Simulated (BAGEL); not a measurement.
# [CH6NSi2]− (SMILES C1[SiH2][N-][SiH2]1) at HF/def2-SVP (density fitting with qzvpp-jkfit)

Aim: the vertical ionisation energy of [CH6NSi2]− at HF/def2-SVP (density fitting with qzvpp-jkfit), from 2 runs. 

Program for the calculation: BAGEL 1.2.2.

### Step 1. Starting point

The species is [CH6NSi2]− (10 atoms), meant as a singlet with charge -1. SMILES: `C1[SiH2][N-][SiH2]1`. The shape is that of a GFN2-xTB optimisation.

Bond lengths: C1–Si2 1.911 Å, Si2–N3 1.715 Å, C1–Si4 1.911 Å, N3–Si4 1.715 Å, C1–H5 1.091 Å, C1–H6 1.091 Å, Si2–H7 1.494 Å, Si2–H8 1.494 Å, Si4–H9 1.494 Å, Si4–H10 1.494 Å. Some angles: C1–Si2–N3 91.9°, Si2–C1–Si4 82.1°, Si2–N3–Si4 94.0°, C1–Si4–N3 91.9°, C1–Si2–H7 111.9°, C1–Si2–H8 111.7°, N3–Si2–H7 119.0°, N3–Si2–H8 119.0°, Si2–C1–H5 116.4°, Si2–C1–H6 116.2°.

### Step 2. A single-point energy at HF/def2-SVP (density fitting with qzvpp-jkfit)

File calc.json:

```json
{ "bagel": [

{
  "title": "molecule",
  "basis": "svp",
  "df_basis": "qzvpp-jkfit",
  "angstrom": true,
  "geometry": [
    { "atom": "C", "xyz": [   -0.814180,    0.521550,   -0.070430 ] },
    { "atom": "Si", "xyz": [   -0.278590,   -1.310990,    0.002600 ] },
    { "atom": "N", "xyz": [    1.377070,   -0.882450,    0.129230 ] },
    { "atom": "Si", "xyz": [    1.070260,    0.803760,    0.068490 ] },
    { "atom": "H", "xyz": [   -1.286880,    0.851770,   -0.996300 ] },
    { "atom": "H", "xyz": [   -1.418460,    0.880900,    0.763610 ] },
    { "atom": "H", "xyz": [   -0.927480,   -2.036330,    1.135660 ] },
    { "atom": "H", "xyz": [   -0.740510,   -2.070450,   -1.198320 ] },
    { "atom": "H", "xyz": [    1.421510,    1.647480,    1.249930 ] },
    { "atom": "H", "xyz": [    1.597250,    1.594770,   -1.084460 ] }
  ]
},
{
  "title": "hf",
  "charge": -1
},
{
  "title": "print",
  "file": "orbitals.molden",
  "orbitals": true
}

]}
```

Launch:

```bash
BAGEL_NUM_THREADS=1 BAGEL calc.json > calc.out
```

Standard output:

```text
* using 1 threads per process

  ===============================================================
  ===============================================================

  *** Geometry ***

  { "atom" : "C", "xyz" : [     -1.538577,      0.985587,     -0.133093 ] },
  { "atom" : "Si", "xyz" : [     -0.526459,     -2.477412,      0.004913 ] },
  { "atom" : "N", "xyz" : [      2.602285,     -1.667589,      0.244209 ] },
  { "atom" : "Si", "xyz" : [      2.022498,      1.518886,      0.129427 ] },
  { "atom" : "H", "xyz" : [     -2.431851,      1.609612,     -1.882734 ] },
  { "atom" : "H", "xyz" : [     -2.680501,      1.664660,      1.443014 ] },
  { "atom" : "H", "xyz" : [     -1.752683,     -3.848106,      2.146086 ] },
  { "atom" : "H", "xyz" : [     -1.399361,     -3.912583,     -2.264497 ] },
  { "atom" : "H", "xyz" : [      2.686265,      3.113286,      2.362025 ] },
  { "atom" : "H", "xyz" : [      3.018365,      3.013679,     -2.049332 ] },

  Number of auxiliary basis functions:      516

  Since a DF basis is specified, we compute 2- and 3-index integrals:
    o Being stored without compression. Storage requirement is 0.036 GB

  Number of basis functions:       94
  Number of electrons      :       47

    * METHOD: MOLECULE                             0.28

  *** RHF ***

  === Nuclear Repulsion ===
   216.6938094988

      * DIIS with orbital gradients will be used.

  === RHF iteration (svp) ===
      0       -673.11804796          0.01926274           0.08
      1       -673.27234546          0.01432039           0.08
      2       -673.41736684          0.00189738           0.08
      3       -673.42019850          0.00089106           0.08
      4       -673.42078729          0.00010555           0.08
      5       -673.42080881          0.00003722           0.08
      6       -673.42081180          0.00001534           0.08
      7       -673.42081238          0.00000384           0.08
      8       -673.42081242          0.00000123           0.08
      9       -673.42081242          0.00000050           0.08
     10       -673.42081242          0.00000012           0.08
     11       -673.42081242          0.00000004           0.08
     12       -673.42081242          0.00000001           0.08
     13       -673.42081242          0.00000001           0.08
    * SCF iteration converged.

    * Permanent dipole moment:
           (    0.952076,    -0.609560,     0.084188) a.u.

    * METHOD: HF                                   1.32

    * METHOD: PRINT                                0.02

  ===============================================================
```

Run time: 1.8 s. Hardware: 1 thread of Arm Neoverse V1, shared host; peak memory 0.14 GiB.

### Step 3. Doublet neutral CH6NSi2, same level

File input.json:

```json
{ "bagel" : [

{
  "title" : "molecule",
  "basis" : "svp",
  "df_basis" : "qzvpp-jkfit",
  "angstrom" : "true",
  "geometry" : [
    { "atom" : "C", "xyz" : [      -0.814180,       0.521550,      -0.070430 ] },
    { "atom" : "Si", "xyz" : [      -0.278590,      -1.310990,       0.002600 ] },
    { "atom" : "N", "xyz" : [       1.377070,      -0.882450,       0.129230 ] },
    { "atom" : "Si", "xyz" : [       1.070260,       0.803760,       0.068490 ] },
    { "atom" : "H", "xyz" : [      -1.286880,       0.851770,      -0.996300 ] },
    { "atom" : "H", "xyz" : [      -1.418460,       0.880900,       0.763610 ] },
    { "atom" : "H", "xyz" : [      -0.927480,      -2.036330,       1.135660 ] },
    { "atom" : "H", "xyz" : [      -0.740510,      -2.070450,      -1.198320 ] },
    { "atom" : "H", "xyz" : [       1.421510,       1.647480,       1.249930 ] },
    { "atom" : "H", "xyz" : [       1.597250,       1.594770,      -1.084460 ] }
  ]
},

{ "title" : "uhf", "nopen" : 1 },

{ "title" : "print", "file" : "orbitals.molden", "orbitals" : "true" }

]}
```

Launch:

```bash
BAGEL_NUM_THREADS=1 BAGEL input.json > input.out
```

Standard output:

```text
* using 1 threads per process

  ===============================================================
  ===============================================================

  *** Geometry ***

  { "atom" : "C", "xyz" : [     -1.538577,      0.985587,     -0.133093 ] },
  { "atom" : "Si", "xyz" : [     -0.526459,     -2.477412,      0.004913 ] },
  { "atom" : "N", "xyz" : [      2.602285,     -1.667589,      0.244209 ] },
  { "atom" : "Si", "xyz" : [      2.022498,      1.518886,      0.129427 ] },
  { "atom" : "H", "xyz" : [     -2.431851,      1.609612,     -1.882734 ] },
  { "atom" : "H", "xyz" : [     -2.680501,      1.664660,      1.443014 ] },
  { "atom" : "H", "xyz" : [     -1.752683,     -3.848106,      2.146086 ] },
  { "atom" : "H", "xyz" : [     -1.399361,     -3.912583,     -2.264497 ] },
  { "atom" : "H", "xyz" : [      2.686265,      3.113286,      2.362025 ] },
  { "atom" : "H", "xyz" : [      3.018365,      3.013679,     -2.049332 ] },

  Number of auxiliary basis functions:      516

  Since a DF basis is specified, we compute 2- and 3-index integrals:
    o Being stored without compression. Storage requirement is 0.036 GB

  Number of basis functions:       94
  Number of electrons      :       47

    * METHOD: MOLECULE                             0.28

  *** Open-shell HF ***

  === Nuclear Repulsion ===
   216.6938094988

      * DIIS with orbital gradients will be used.

  === UHF iteration (svp) ===
      0       -673.06315628          0.03343706           0.16
      1       -673.25121559          0.02325096           0.16
      2       -673.33171792          0.01314026           0.16
      3       -673.37031143          0.00231596           0.16
      4       -673.37423368          0.00093443           0.16
      5       -673.37474868          0.00027228           0.16
      6       -673.37488192          0.00006439           0.16
      7       -673.37491652          0.00001941           0.16
      8       -673.37492516          0.00001099           0.16
      9       -673.37492881          0.00000639           0.17
     10       -673.37492984          0.00000541           0.16
     11       -673.37493010          0.00000501           0.16
     12       -673.37493017          0.00000480           0.17
     13       -673.37493025          0.00000464           0.17
     14       -673.37493047          0.00000417           0.16
     15       -673.37493100          0.00000275           0.16
     16       -673.37493121          0.00000141           0.16
     17       -673.37493127          0.00000102           0.16
     18       -673.37493130          0.00000063           0.15
     19       -673.37493131          0.00000036           0.16
     20       -673.37493131          0.00000015           0.16
     21       -673.37493131          0.00000010           0.16
     22       -673.37493131          0.00000009           0.16
     23       -673.37493131          0.00000008           0.16
     24       -673.37493131          0.00000006           0.16
     25       -673.37493131          0.00000004           0.16
     26       -673.37493131          0.00000002           0.16
     27       -673.37493131          0.00000001           0.16
     28       -673.37493131          0.00000001           0.16
    * SCF iteration converged.

    * S^2 (UHF) is 0.7584

    * Permanent dipole moment:
           (    0.332203,    -0.212788,     0.035788) a.u.

    * METHOD: UHF                                  4.87

    * METHOD: PRINT                                0.02

  ===============================================================
```

Run time: 5.4 s. Hardware: 1 thread of Arm Neoverse V1, shared host; peak memory 0.14 GiB.

### Step 4. Results

At HF/def2-SVP (density fitting with qzvpp-jkfit):

| quantity | value |
| --- | --- |
| singlet [CH6NSi2]−: total energy | -673.42081 Eh |
| singlet [CH6NSi2]−: HOMO energy | -3.47 eV |
| singlet [CH6NSi2]−: LUMO energy | 8.68 eV |
| singlet [CH6NSi2]−: HOMO–LUMO gap (to an unbound level, set by the basis) | 12.15 eV |
| doublet neutral CH6NSi2: total energy | -673.37493 Eh |
| doublet neutral CH6NSi2: dipole moment | 1.01 D |
| doublet neutral CH6NSi2: ⟨S²⟩ | 0.758 |
| vertical detachment energy (to the doublet neutral) | 1.248 eV |

Removing an electron at fixed nuclei costs 1.25 eV (120 kJ/mol). The negative HOMO energy of the first species, 3.47 eV, lies 2.22 eV above that difference.
